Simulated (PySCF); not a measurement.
# A workflow on BH2I (SMILES BI)

We compute a structure relaxation (TPSSh-D3(op)/STO-3G), then a single-point energy (MP2/def2-SVPD), then quasiparticle levels (G0W0@B97-1/def2-SVP) of BH2I. Input form: a Python script.

The results are computed with PySCF 2.14.0.

1 further run of the same task is left out (for a faulty analytic Hessian).

## 1. The system as given

BH2I has 4 atoms, charge 0, and is taken as a singlet. As SMILES, `BI`. Geometry: a rough force-field guess. The run starts from this shape.

Bond lengths: B1–I2 2.141 Å, B1–H3 1.218 Å, B1–H4 1.232 Å. Angles: I2–B1–H3 124.4°, I2–B1–H4 117.9°, H3–B1–H4 117.6°.

## 2. A geometry optimisation at TPSSh-D3(op)/STO-3G (density fitting) (run 1)

calc.py reads:

```python
from pyscf import gto, dft
from pyscf import df
from pyscf.geomopt.geometric_solver import kernel as optimise

mol = gto.M(
    atom='B -0.181300 -0.001100 -0.105800; I 1.676200 -0.369900 0.892900; H -1.206800 -0.627400 0.093800; H -0.232600 0.938100 -0.901200',
    max_memory=1860,
    spin=0,
    basis='sto-3g',
    verbose=3,
    charge=0,
)

calc0 = dft.RKS(mol, xc='tpssh')
calc0 = calc0.density_fit(auxbasis=df.aug_etb(mol, beta=2.0))
calc0.disp = 'd3op'
converged, mol_eq = optimise(calc0, maxsteps=100)
print('converged:', converged)
print(mol_eq.tostring())

calc0.reset(mol_eq)
mol = mol_eq
calc0.kernel()
energy = calc0.e_tot
print('Final energy', energy)
```

The run is started by

```sh
OMP_NUM_THREADS=1 python calc.py
```

Log:

```text
maxiter                   100
[... 38 lines left out ...]
WARN: Mole.unit (angstrom) is changed to Bohr
[... 20 lines left out ...]
converged SCF energy = -6878.39204552118
[... 56 lines left out ...]
converged SCF energy = -6878.39412464183
[... 56 lines left out ...]
converged SCF energy = -6878.39455328268
[... 48 lines left out ...]
Converged! =D
[... 1 line left out ...]
converged: True
B          -0.18123237        0.03170876       -0.11125027
I           1.60578830       -0.37290150        0.87440666
H          -1.12840382       -0.62231629        0.11135089
H          -0.23190279        0.91165525       -0.88426841
converged SCF energy = -6878.39455455992
Final energy -6878.394554559919
```

It took 29 s on 1 thread of Arm Neoverse V1, shared host; peak memory 0.37 GiB.

Step by step:

| step | energy from the first frame kept (eV) | largest force (eV/Å) |
| --- | --- | --- |
| 0 | 0.0000 | 1.6075 |
| 1 | -0.0670 | 1.2600 |
| 2 | -0.0944 | 0.8448 |
| 3 | -0.0543 | 0.9963 |
| 4 | -0.1235 | 0.3977 |
| 5 | -0.1320 | 0.2227 |
| 6 | -0.1351 | 0.0456 |
| 7 | -0.1352 | 0.0248 |
| 8 | -0.1352 | 0.0023 |
| 9 | -0.1352 | 0.0016 |

After the run. Bond lengths: B1–I2 2.081 Å, B1–H3 1.172 Å, B1–H4 1.172 Å. Angles: I2–B1–H3 119.7°, I2–B1–H4 119.7°, H3–B1–H4 120.6°.

## 3. A single-point energy at MP2/def2-SVPD (core potential) (run 3)

input.xyz reads:

```xyz
4

B     -0.181232     0.031709    -0.111250
I      1.605788    -0.372901     0.874407
H     -1.128404    -0.622316     0.111351
H     -0.231903     0.911655    -0.884268
```

input.py reads:

```python
from pyscf import gto, scf, mp

mol = gto.Mole()
mol.atom = 'input.xyz'
mol.spin = 0
mol.verbose = 3
mol.max_memory = 1860
mol.charge = 0
mol.ecp = {'I': 'def2-svp'}
mol.basis = 'def2-svpd'
mol.build()

myscf = scf.RHF(mol)
myscf.kernel()

pt = mp.MP2(myscf, frozen=5).run()
energy = pt.e_tot
print('Final energy', energy)
```

The run is started by

```sh
OMP_NUM_THREADS=1 python input.py
```

Log:

```text
converged SCF energy = -322.484983745699
E(RMP2) = -322.70042424422  E_corr = -0.215440498520141
E(SCS-RMP2) = -322.69736984902  E_corr = -0.212386103320258
Final energy -322.7004242442195
```

Run time: 1.4 s. Hardware: 1 thread of Arm Neoverse V1, shared host; peak memory 0.15 GiB.

## 4. Quasiparticle levels at G0W0@B97-1/def2-SVP (density fitting, core potential) (run 4)

run.py reads:

```python
from pyscf import gto, dft, gw

mol = gto.M(
    atom=[
    ('B', (-0.181232, 0.031709, -0.111250)),
    ('I', (1.605788, -0.372901, 0.874407)),
    ('H', (-1.128404, -0.622316, 0.111351)),
    ('H', (-0.231903, 0.911655, -0.884268)),
],
    verbose=4,
    ecp={'I': 'def2-svp'},
    max_memory=1860,
    basis='def2-svp',
    spin=0,
)

ks = dft.RKS(mol)
ks.xc = 'b97-1'
ks = ks.density_fit()
ks.kernel()

etot = ks.e_tot
print('Final energy', etot)

nocc = mol.nelec[0]
orbs = list(range(max(0, nocc - 2), min(mol.nao, nocc + 2)))
mygw = gw.GW(ks, freq_int='cd')
mygw.kernel()
print('orbital   mean field (eV)   quasiparticle (eV)')
for p in orbs:
    print('%4d %12.4f %12.4f' % (p + 1, ks.mo_energy[p] * 27.211386, mygw.mo_energy[p] * 27.211386))
```

The run is started by

```sh
OMP_NUM_THREADS=1 python run.py
```

Log:

```text
PySCF version 2.14.0

[... 74 lines left out ...]
converged SCF energy = -323.713880933157
Final energy -323.71388093315676
[... 5 lines left out ...]
off-diagonal self-energy = False
[... 2 lines left out ...]
outcore for self-energy= False
[... 3 lines left out ...]
imaginary frequency cutoff = 5.0
[... 6 lines left out ...]
Computing Wmn on imaginary axis (100 points)
   0    1    2    3    4    5    6    7    8    9   10   11
  12   13   14   15   16   17   18   19   20   21   22   23
  24   25   26   27   28   29   30   31   32   33   34   35
  36   37   38   39   40   41   42   43   44   45   46   47
  48   49   50   51   52   53   54   55   56   57   58   59
  60   61   62   63   64   65   66   67   68   69   70   71
  72   73   74   75   76   77   78   79   80   81   82   83
  84   85   86   87   88   89   90   91   92   93   94   95
  96   97   98   99
orbital   mean field (eV)   quasiparticle (eV)
  15      -8.1045     -10.0252
  16      -7.2562      -9.3024
  17      -2.1607       0.2644
  18       1.0639       3.9383
```

Wall time 2.2 min (1 thread of Arm Neoverse V1, shared host); peak memory 0.23 GiB.

## 5. What came out

```
                                                            quantity           value
                 run 1, TPSSh-D3(op)/STO-3G: total energy at the end  -6878.39455 Eh
                           run 1, TPSSh-D3(op)/STO-3G: dipole moment          0.35 D
                             run 1, TPSSh-D3(op)/STO-3G: HOMO energy        -4.83 eV
                             run 1, TPSSh-D3(op)/STO-3G: LUMO energy         0.23 eV
                           run 1, TPSSh-D3(op)/STO-3G: HOMO–LUMO gap         5.06 eV
                       run 1, TPSSh-D3(op)/STO-3G: dispersion energy    -1.03 kJ/mol
                                  run 3, MP2/def2-SVPD: total energy   -322.70042 Eh
          run 3, MP2/def2-SVPD: dipole moment (Hartree–Fock density)          0.82 D
           run 3, MP2/def2-SVPD: HOMO energy (Hartree–Fock orbitals)       -10.07 eV
           run 3, MP2/def2-SVPD: LUMO energy (Hartree–Fock orbitals)         1.27 eV
         run 3, MP2/def2-SVPD: HOMO–LUMO gap (Hartree–Fock orbitals)        11.34 eV
   run 3, MP2/def2-SVPD: correlation energy (5 core orbitals frozen)      -215.4 mEh
       run 4, G0W0@B97-1/def2-SVP: ground-state or mean-field energy   -323.71388 Eh
 run 4, G0W0@B97-1/def2-SVP: dipole moment (B97-1 Kohn–Sham density)          0.24 D
  run 4, G0W0@B97-1/def2-SVP: HOMO energy (B97-1 Kohn–Sham orbitals)        -7.26 eV
  run 4, G0W0@B97-1/def2-SVP: LUMO energy (B97-1 Kohn–Sham orbitals)        -2.16 eV
run 4, G0W0@B97-1/def2-SVP: HOMO–LUMO gap (B97-1 Kohn–Sham orbitals)         5.10 eV
```

**Reading.** The optimisation (run 1, TPSSh-D3(op)/STO-3G) took 9 steps and changed the energy by -0.135 eV. Relativity is left out (run 1, TPSSh-D3(op)/STO-3G) although the molecule holds a heavy atom.
